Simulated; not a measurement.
# Hafnium, beta-Sn type under LDA: structure, energy and stiffness, part 2 of 2

Aim: take hafnium in the beta-Sn type structure, relax it, solve it on a dense k-mesh, switch on spin-orbit coupling, then scale the cell to 7 volumes from 88 to 112 % of the relaxed one and try a fit of the equation of state. The k-meshes are 12×12×8 for the relaxation; 19×19×11 for the dense run; 12×12×7 for spin-orbit coupling; 13×13×7 for the volumes.

DFT, LDA (PW92), plane waves (420 eV) with PAW, scalar-relativistic.

## Step 3: Single point on a dense mesh

File input.yaml:

```yaml
crystal:
  lattice:
    - [-1.7205720094, 2.096908854, 1.5355586949]
    - [2.096908854, -1.7205720094, 1.5355586949]
    - [3.4502361946, 3.4502361946, -0.8462970748]
  atoms:
    - { symbol: Hf, position: [0.0416835616, 0.9583164384, 0.0] }
    - { symbol: Hf, position: [0.7083164384, 0.2916835616, 0.5] }
hamiltonian:
  xc: lda
  pseudopotentials:
    kind: paw
    paw:
      Hf: "pseudopotentials/Hf.paw"
basis:
  ecutwfc: 420
  fft_grid_basis: typed
kpoints:
  mp_grid: { grid: [19, 19, 11], shift: [0, 0, 0] }
magnetization:
  spin_polarized: false
scf:
  occupations: { method: fermi_dirac, width: 0.1 }
```

The program printed (excerpt; [...] marks lines left out):

```text
Warning: <dir> the record states the generating functional pbe (its physics header spells it `PBE`), which answers neither for hamiltonian.xc's functional nor for the lda family's — results may be inconsistent (PPs are generated against a specific XC)
Warning: RAYON_NUM_THREADS=2 ignored (pool sized by the plan → 2); use --threads N
[...]
Pseudopotentials: kind: paw
Pseudopotential: Hf, paw, valence charge 26, recommended cutoff 420 eV (normal), <dir>
Functional definition: SPW92
[...]
Crystal: 2 atoms, lattice volume = 41.666 Å³
Basis set: ecut = 420 eV, 809 PW (Γ)
[...]
Symmetry: 4 space group operations
Space group: C2/c (ITA 15), of the structure as read, at distance tolerance 3.5e-5 Å
k-points: 1050 of 3971
[...]
SCF iter   1: F=—  HF=-30953.742992 eV  |F-HF|=—  |Δ(HF+E_count)|=         —  Δρ=4.33e-3  dr2=2.35e-3  ethr=1.77e-3  ⟨swp⟩=4.5  Hψ=111064  notcnv=0
[...]
SCF iter   6: F=-30953.742958 eV  HF=-30953.742958 eV  |F-HF|=1.76e-8  |Δ(HF+E_count)|=   3.18e-9  Δρ=7.95e-6  dr2=1.79e-8  ethr=1.92e-10  ⟨swp⟩=3.6  Hψ=93450  notcnv=0
[...]
SCF converged after 6 iterations
Free energy (F): -30953.742958 eV
[...]
E sigma→0 (E₀):  -30953.714906 eV
Entropy (-TS):   -0.056104 eV (-28.052 meV/atom)
Fermi energy:    21.143469 eV
[...]
```

It took 81 s on 2 threads of an x86-64 CPU, shared host; peak memory 1.1 GiB.

## Step 4: Spin-orbit coupling switched on

Changes to input.yaml since step 3:

```diff
@@ -11,3 +11,3 @@
   pseudopotentials:
-    kind: paw
+    kind: paw_fr
     paw:
@@ -18,6 +18,12 @@
 kpoints:
-  mp_grid: { grid: [19, 19, 11], shift: [0, 0, 0] }
+  mp_grid: { grid: [12, 12, 7], shift: [0, 0, 0] }
 magnetization:
-  spin_polarized: false
+  noncollinear: true
+  spin_orbit: true
 scf:
   occupations: { method: fermi_dirac, width: 0.1 }
+output:
+  write_density: true
+  write_potential: true
+  elf: true
+  volumetric_format: npy
```

The program printed (excerpt; [...] marks lines left out):

```text
Warning: <dir> the record states the generating functional pbe (its physics header spells it `PBE`), which answers neither for hamiltonian.xc's functional nor for the lda family's — results may be inconsistent (PPs are generated against a specific XC)
Warning: RAYON_NUM_THREADS=2 ignored (pool sized by the plan → 2); use --threads N
[...]
Pseudopotentials: kind: paw_fr
Pseudopotential: Hf, paw_fr, valence charge 26, recommended cutoff 420 eV (normal), <dir>
Functional definition: SPW92
[...]
SCF converged after 8 iterations
Magnetization: |M| = 0.0000 μB,  M = (+0.0000, +0.0000, +0.0000) μB
Absolute magnetization: 0.0000 μB (∫|m|)
  site 0: m = (+0.0000, +0.0000, +0.0000) μB, |m| = 0.0000 μB  (R = 1.26 Å)
  site 1: m = (+0.0000, +0.0000, +0.0000) μB, |m| = 0.0000 μB  (R = 1.26 Å)
Free energy (F): -30989.362860 eV
[...]
E sigma→0 (E₀):  -30989.334387 eV
Entropy (-TS):   -0.056947 eV (-28.473 meV/atom)
Fermi energy:    21.113933 eV
[...]
--- Band table (eV; the first three rows and the last of 277) ---
[...]
```

It took 3.5 min on 2 threads of an x86-64 CPU, shared host; peak memory 1.2 GiB.

Side by side:

```csv
,scalar-relativistic,with spin-orbit coupling
k-mesh,19×19×11,12×12×7
gap on the mesh,none (levels filled in part),none (levels filled in part)
```

The meshes differ, so small differences between the columns need not come from spin-orbit coupling.

Density in a lattice plane of the grid's cell (edges 3.12 and 4.95 Å, at 0.292 of the third edge), which holds Hf.

Ten even steps from ' ' (0.18 e/Å³) to '@' (32.31 e/Å³):
```
                                
                                
                                
                                
                                
                                
                      ....      
                  ..::----::..  
                ..--++####++::  
                ..==##@@@@**--..
                ..--++####++::  
                  ..::----::..  
                      ....      
                                
                                
                                
                                
                                
                                
                                
```
Columns run along the first of these edges and rows up along the second, over one cell in 16 and 20 even steps from the bottom left corner. Atoms in the plane (fractional): Hf at (0.71, 0.50).

ELF in the same plane.

Ten even steps from '0' (0.15) to '9' (0.84):
```
0123210013677531
0001100014677531
0000000124676542
1100001233444432
1222222111111111
0134421000122100
0023310014676531
0012200158999974
2001100379999996
3001101489999997
2001100379999996
0012200158999974
0023310014676531
0134421000122100
1222222111111111
1100001233444432
0000000124676542
0001100014677531
0123210013677531
0133321013677520
```
Columns run along the first of these edges and rows up along the second, over one cell in 16 and 20 even steps from the bottom left corner. Atoms in the plane (fractional): Hf at (0.71, 0.50).

Both are smooth fields of the valence electrons: close to the nuclei they are not physical.

The highest ELF values outside the cores: 0.70 between the atoms, 2.2 Å from Hf.

## Step 5: Volume × 0.88

File input.yaml:

```yaml
crystal:
  lattice:
    - [-1.6487965783, 2.0094341443, 1.4715012845]
    - [2.0094341443, -1.6487965783, 1.4715012845]
    - [3.3063060428, 3.3063060428, -0.8109929218]
  atoms:
    - { symbol: Hf, position: [0.0416835616, 0.9583164384, 0.0] }
    - { symbol: Hf, position: [0.7083164384, 0.2916835616, 0.5] }
hamiltonian:
  xc: lda
  pseudopotentials:
    kind: paw
    paw:
      Hf: "pseudopotentials/Hf.paw"
basis:
  ecutwfc: 420
  fft_grid_basis: typed
kpoints:
  mp_grid: { grid: [13, 13, 7], shift: [0, 0, 0] }
magnetization:
  spin_polarized: false
scf:
  occupations: { method: fermi_dirac, width: 0.1 }
  lower_state_search: "off"
output:
  stress: true
```

The program printed (excerpt; [...] marks lines left out):

```text
Warning: <dir> the record states the generating functional pbe (its physics header spells it `PBE`), which answers neither for hamiltonian.xc's functional nor for the lda family's — results may be inconsistent (PPs are generated against a specific XC)
Warning: RAYON_NUM_THREADS=2 ignored (pool sized by the plan → 2); use --threads N
[...]
Pseudopotentials: kind: paw
Pseudopotential: Hf, paw, valence charge 26, recommended cutoff 420 eV (normal), <dir>
Functional definition: SPW92
[...]
Crystal: 2 atoms, lattice volume = 36.666 Å³
Basis set: ecut = 420 eV, 711 PW (Γ)
[...]
SCF iter   7: F=-30953.471019 eV  HF=-30953.471019 eV  |F-HF|=3.74e-9  |Δ(HF+E_count)|=   1.07e-7  Δρ=2.54e-6  dr2=2.74e-9  ethr=6.85e-11  ⟨swp⟩=6.1  Hψ=47066  notcnv=0
[...]
SCF converged after 7 iterations
Free energy (F): -30953.471019 eV
[...]
E sigma→0 (E₀):  -30953.444015 eV
Entropy (-TS):   -0.054008 eV (-27.004 meV/atom)
Fermi energy:    24.291570 eV
[...]
--- Stress (GPa, compression-positive) ---
       19.377359       0.842698      -0.201915
        0.842698      19.377359      -0.201915
       -0.201915      -0.201915      18.590652
  P = ⅓ Tr σ = 19.1151 GPa (191.151 kbar)
```

Wall time 49 s (2 threads of an x86-64 CPU, shared host); peak memory 0.54 GiB.

## Step 6: Volume × 0.92

Changes to input.yaml since step 5:

```diff
@@ -2,5 +2,5 @@
   lattice:
-    - [-1.6487965783, 2.0094341443, 1.4715012845]
-    - [2.0094341443, -1.6487965783, 1.4715012845]
-    - [3.3063060428, 3.3063060428, -0.8109929218]
+    - [-1.6734091111, 2.039430121, 1.4934672286]
+    - [2.039430121, -1.6734091111, 1.4934672286]
+    - [3.3556611706, 3.3556611706, -0.8230990786]
   atoms:
```

The program printed (excerpt; [...] marks lines left out):

```text
Warning: <dir> the record states the generating functional pbe (its physics header spells it `PBE`), which answers neither for hamiltonian.xc's functional nor for the lda family's — results may be inconsistent (PPs are generated against a specific XC)
Warning: RAYON_NUM_THREADS=2 ignored (pool sized by the plan → 2); use --threads N
[...]
Pseudopotentials: kind: paw
Pseudopotential: Hf, paw, valence charge 26, recommended cutoff 420 eV (normal), <dir>
Functional definition: SPW92
[...]
Crystal: 2 atoms, lattice volume = 38.333 Å³
Basis set: ecut = 420 eV, 725 PW (Γ)
[...]
SCF iter   6: F=-30953.629361 eV  HF=-30953.629361 eV  |F-HF|=6.38e-9  |Δ(HF+E_count)|=   2.03e-7  Δρ=9.33e-6  dr2=1.86e-8  ethr=1.92e-10  ⟨swp⟩=6.7  Hψ=50331  notcnv=0
[...]
SCF converged after 6 iterations
Free energy (F): -30953.629361 eV
[...]
E sigma→0 (E₀):  -30953.601801 eV
Entropy (-TS):   -0.055120 eV (-27.560 meV/atom)
Fermi energy:    23.156558 eV
[...]
--- Stress (GPa, compression-positive) ---
       11.712843       0.495463      -0.116559
        0.495463      11.712843      -0.116559
       -0.116560      -0.116560      11.251963
  P = ⅓ Tr σ = 11.5592 GPa (115.592 kbar)
```

Wall time 36 s (2 threads of an x86-64 CPU, shared host); peak memory 0.58 GiB.

## Step 7: Volume × 0.96

Changes to input.yaml since step 6:

```diff
@@ -2,5 +2,5 @@
   lattice:
-    - [-1.6734091111, 2.039430121, 1.4934672286]
-    - [2.039430121, -1.6734091111, 1.4934672286]
-    - [3.3556611706, 3.3556611706, -0.8230990786]
+    - [-1.6973181857, 2.0685687738, 1.5148053576]
+    - [2.0685687738, -1.6973181857, 1.5148053576]
+    - [3.4036056649, 3.4036056649, -0.8348592258]
   atoms:
```

The program printed (excerpt; [...] marks lines left out):

```text
Warning: <dir> the record states the generating functional pbe (its physics header spells it `PBE`), which answers neither for hamiltonian.xc's functional nor for the lda family's — results may be inconsistent (PPs are generated against a specific XC)
Warning: RAYON_NUM_THREADS=2 ignored (pool sized by the plan → 2); use --threads N
[...]
Pseudopotentials: kind: paw
Pseudopotential: Hf, paw, valence charge 26, recommended cutoff 420 eV (normal), <dir>
Functional definition: SPW92
[...]
Crystal: 2 atoms, lattice volume = 40.000 Å³
Basis set: ecut = 420 eV, 773 PW (Γ)
[...]
SCF iter   6: F=-30953.715865 eV  HF=-30953.715865 eV  |F-HF|=8.90e-9  |Δ(HF+E_count)|=   2.72e-8  Δρ=7.96e-6  dr2=1.16e-8  ethr=1.92e-10  ⟨swp⟩=5.8  Hψ=44283  notcnv=0
[...]
SCF converged after 6 iterations
Free energy (F): -30953.715865 eV
[...]
E sigma→0 (E₀):  -30953.687811 eV
Entropy (-TS):   -0.056108 eV (-28.054 meV/atom)
Fermi energy:    22.110781 eV
[...]
--- Stress (GPa, compression-positive) ---
        5.331488       0.226191      -0.050442
        0.226191       5.331488      -0.050442
       -0.050442      -0.050442       5.123235
  P = ⅓ Tr σ = 5.2621 GPa (52.621 kbar)
```

It took 33 s on 2 threads of an x86-64 CPU, shared host; peak memory 0.54 GiB.

## Step 8: Volume × 1.0

Changes to input.yaml since step 7:

```diff
@@ -2,5 +2,5 @@
   lattice:
-    - [-1.6973181857, 2.0685687738, 1.5148053576]
-    - [2.0685687738, -1.6973181857, 1.5148053576]
-    - [3.4036056649, 3.4036056649, -0.8348592258]
+    - [-1.7205720094, 2.096908854, 1.5355586949]
+    - [2.096908854, -1.7205720094, 1.5355586949]
+    - [3.4502361946, 3.4502361946, -0.8462970748]
   atoms:
```

The program printed (excerpt; [...] marks lines left out):

```text
Warning: <dir> the record states the generating functional pbe (its physics header spells it `PBE`), which answers neither for hamiltonian.xc's functional nor for the lda family's — results may be inconsistent (PPs are generated against a specific XC)
Warning: RAYON_NUM_THREADS=2 ignored (pool sized by the plan → 2); use --threads N
[...]
Pseudopotentials: kind: paw
Pseudopotential: Hf, paw, valence charge 26, recommended cutoff 420 eV (normal), <dir>
Functional definition: SPW92
[...]
Crystal: 2 atoms, lattice volume = 41.666 Å³
Basis set: ecut = 420 eV, 809 PW (Γ)
[...]
SCF iter   6: F=-30953.742418 eV  HF=-30953.742418 eV  |F-HF|=1.71e-8  |Δ(HF+E_count)|=   7.34e-9  Δρ=8.05e-6  dr2=1.86e-8  ethr=1.92e-10  ⟨swp⟩=5.2  Hψ=41597  notcnv=0
[...]
SCF converged after 6 iterations
Free energy (F): -30953.742418 eV
[...]
E sigma→0 (E₀):  -30953.713858 eV
Entropy (-TS):   -0.057121 eV (-28.561 meV/atom)
Fermi energy:    21.144505 eV
[...]
--- Stress (GPa, compression-positive) ---
        0.002533       0.017012       0.000862
        0.017012       0.002533       0.000862
        0.000862       0.000862      -0.009516
  P = ⅓ Tr σ = -0.0015 GPa (-0.015 kbar)
```

Wall time 32 s (2 threads of an x86-64 CPU, shared host); peak memory 0.59 GiB.

## Step 9: Volume × 1.04

Changes to input.yaml since step 8:

```diff
@@ -2,5 +2,5 @@
   lattice:
-    - [-1.7205720094, 2.096908854, 1.5355586949]
-    - [2.096908854, -1.7205720094, 1.5355586949]
-    - [3.4502361946, 3.4502361946, -0.8462970748]
+    - [-1.7432137113, 2.1245029243, 1.5557657318]
+    - [2.1245029243, -1.7432137113, 1.5557657318]
+    - [3.4956392459, 3.4956392459, -0.8574338398]
   atoms:
```

The program printed (excerpt; [...] marks lines left out):

```text
Warning: <dir> the record states the generating functional pbe (its physics header spells it `PBE`), which answers neither for hamiltonian.xc's functional nor for the lda family's — results may be inconsistent (PPs are generated against a specific XC)
Warning: RAYON_NUM_THREADS=2 ignored (pool sized by the plan → 2); use --threads N
[...]
Pseudopotentials: kind: paw
Pseudopotential: Hf, paw, valence charge 26, recommended cutoff 420 eV (normal), <dir>
Functional definition: SPW92
[...]
Crystal: 2 atoms, lattice volume = 43.333 Å³
Basis set: ecut = 420 eV, 845 PW (Γ)
[...]
SCF iter   7: F=-30953.718802 eV  HF=-30953.718802 eV  |F-HF|=4.33e-9  |Δ(HF+E_count)|=   7.95e-8  Δρ=4.16e-6  dr2=8.68e-9  ethr=7.47e-11  ⟨swp⟩=5.1  Hψ=38059  notcnv=0
[...]
SCF converged after 7 iterations
Free energy (F): -30953.718802 eV
[...]
E sigma→0 (E₀):  -30953.689638 eV
Entropy (-TS):   -0.058328 eV (-29.164 meV/atom)
Fermi energy:    20.249422 eV
[...]
--- Stress (GPa, compression-positive) ---
       -4.453649      -0.138569       0.038958
       -0.138569      -4.453649       0.038958
        0.038958       0.038958      -4.319832
  P = ⅓ Tr σ = -4.4090 GPa (-44.090 kbar)
```

It took 36 s on 2 threads of an x86-64 CPU, shared host; peak memory 0.6 GiB.

## Step 10: Volume × 1.08

Changes to input.yaml since step 9:

```diff
@@ -2,5 +2,5 @@
   lattice:
-    - [-1.7432137113, 2.1245029243, 1.5557657318]
-    - [2.1245029243, -1.7432137113, 1.5557657318]
-    - [3.4956392459, 3.4956392459, -0.8574338398]
+    - [-1.7652820504, 2.1513982216, 1.5754610598]
+    - [2.1513982216, -1.7652820504, 1.5754610598]
+    - [3.5398925418, 3.5398925418, -0.868288585]
   atoms:
@@ -26 +26,5 @@
   stress: true
+  write_density: true
+  write_potential: true
+  elf: true
+  volumetric_format: npy
```

The program printed (excerpt; [...] marks lines left out):

```text
Warning: <dir> the record states the generating functional pbe (its physics header spells it `PBE`), which answers neither for hamiltonian.xc's functional nor for the lda family's — results may be inconsistent (PPs are generated against a specific XC)
Warning: RAYON_NUM_THREADS=2 ignored (pool sized by the plan → 2); use --threads N
[...]
Pseudopotentials: kind: paw
Pseudopotential: Hf, paw, valence charge 26, recommended cutoff 420 eV (normal), <dir>
Functional definition: SPW92
[...]
Crystal: 2 atoms, lattice volume = 44.999 Å³
Basis set: ecut = 420 eV, 881 PW (Γ)
[...]
SCF iter   7: F=-30953.653168 eV  HF=-30953.653168 eV  |F-HF|=3.00e-9  |Δ(HF+E_count)|=   1.43e-7  Δρ=5.27e-6  dr2=1.15e-8  ethr=1.07e-10  ⟨swp⟩=9.6  Hψ=75292  notcnv=0
[...]
SCF converged after 7 iterations
Free energy (F): -30953.653168 eV
[...]
E sigma→0 (E₀):  -30953.623254 eV
Entropy (-TS):   -0.059828 eV (-29.914 meV/atom)
Fermi energy:    19.418241 eV
[...]
--- Stress (GPa, compression-positive) ---
       -8.180087      -0.247339       0.065512
       -0.247339      -8.180087       0.065512
        0.065512       0.065512      -7.944383
  P = ⅓ Tr σ = -8.1015 GPa (-81.015 kbar)
--- Band table (eV; the first three rows and the last of 322) ---
[...]
```

It took 54 s on 2 threads of an x86-64 CPU, shared host; peak memory 0.62 GiB.

## Step 11: Volume × 1.12

Changes to input.yaml since step 10:

```diff
@@ -2,5 +2,5 @@
   lattice:
-    - [-1.7652820504, 2.1513982216, 1.5754610598]
-    - [2.1513982216, -1.7652820504, 1.5754610598]
-    - [3.5398925418, 3.5398925418, -0.868288585]
+    - [-1.7868120021, 2.1776373713, 1.5946758932]
+    - [2.1776373713, -1.7868120021, 1.5946758932]
+    - [3.583066218, 3.583066218, -0.8788785139]
   atoms:
@@ -26,5 +26 @@
   stress: true
-  write_density: true
-  write_potential: true
-  elf: true
-  volumetric_format: npy
```

The program printed (excerpt; [...] marks lines left out):

```text
Warning: <dir> the record states the generating functional pbe (its physics header spells it `PBE`), which answers neither for hamiltonian.xc's functional nor for the lda family's — results may be inconsistent (PPs are generated against a specific XC)
Warning: RAYON_NUM_THREADS=2 ignored (pool sized by the plan → 2); use --threads N
[...]
Pseudopotentials: kind: paw
Pseudopotential: Hf, paw, valence charge 26, recommended cutoff 420 eV (normal), <dir>
Functional definition: SPW92
[...]
Crystal: 2 atoms, lattice volume = 46.666 Å³
Basis set: ecut = 420 eV, 929 PW (Γ)
[...]
SCF iter   7: F=-30953.552333 eV  HF=-30953.552333 eV  |F-HF|=1.45e-8  |Δ(HF+E_count)|=   2.38e-9  Δρ=4.01e-6  dr2=8.90e-9  ethr=1.73e-10  ⟨swp⟩=4.4  Hψ=37925  notcnv=0
[...]
SCF converged after 7 iterations
Free energy (F): -30953.552333 eV
[...]
E sigma→0 (E₀):  -30953.521517 eV
Entropy (-TS):   -0.061632 eV (-30.816 meV/atom)
Fermi energy:    18.644461 eV
[...]
--- Stress (GPa, compression-positive) ---
      -11.294753      -0.318541       0.082788
       -0.318541     -11.294753       0.082788
        0.082788       0.082788     -10.992446
  P = ⅓ Tr σ = -11.1940 GPa (-111.940 kbar)
```

Run time: 40 s. Hardware: 2 threads of an x86-64 CPU, shared host; peak memory 0.6 GiB.

## Step 12: Energy and pressure against volume

All volumes keep the relaxed shape and fractional coordinates.

```csv
V (Å³/atom),E − E₀ (meV/atom),P from the stress (GPa),P from the fit (GPa)
18.333,134.9,19.12,19.05
19.166,56.0,11.56,11.51
20.000,13.0,5.26,5.22
20.833,0.0,0.00,-0.05
21.666,12.1,-4.41,-4.47
22.500,45.3,-8.10,-8.18
23.333,96.2,-11.19,-11.29
```

Fit (Birch-Murnaghan, third order): V₀ = 20.824 Å³/atom, B₀ = 121 GPa, B₀′ = 3.4, largest residual 0.01 meV/atom.

Fit and stress differ a little: one follows E(σ → 0), the other the smeared free energy.

## Step 13: Results

This closing draws on all 2 parts.

| quantity | value |
| --- | --- |
| space group (spins left aside) | P6_3/mmc (No. 194) |
| conventional cell | a = 3.117 Å, c = 4.952 Å (c/a = 1.589) |
| volume | 20.833 Å³/atom |
| shortest distance | 3.061 Å |
| gap on the mesh | none (levels filled in part) |
| V₀, B₀, B₀′ | 20.824 Å³/atom, 121 GPa, 3.4 |

The relaxation shrank the cell by 11.3 % in volume. What began as beta-Sn type has relaxed into hcp. What follows belongs to that structure, not to the type named at the start. The mesh has less symmetry than the lattice, which may have let the distortion in. No gap shows: it is a metal or semimetal at this level. The total energy of the spin-orbit run lies -17.8 eV/atom from the scalar one, but the two kinds of run don't share a zero of energy: only differences within one kind count. The fitted modulus is 121 GPa; letting shape and positions relax at each volume could only lower it.
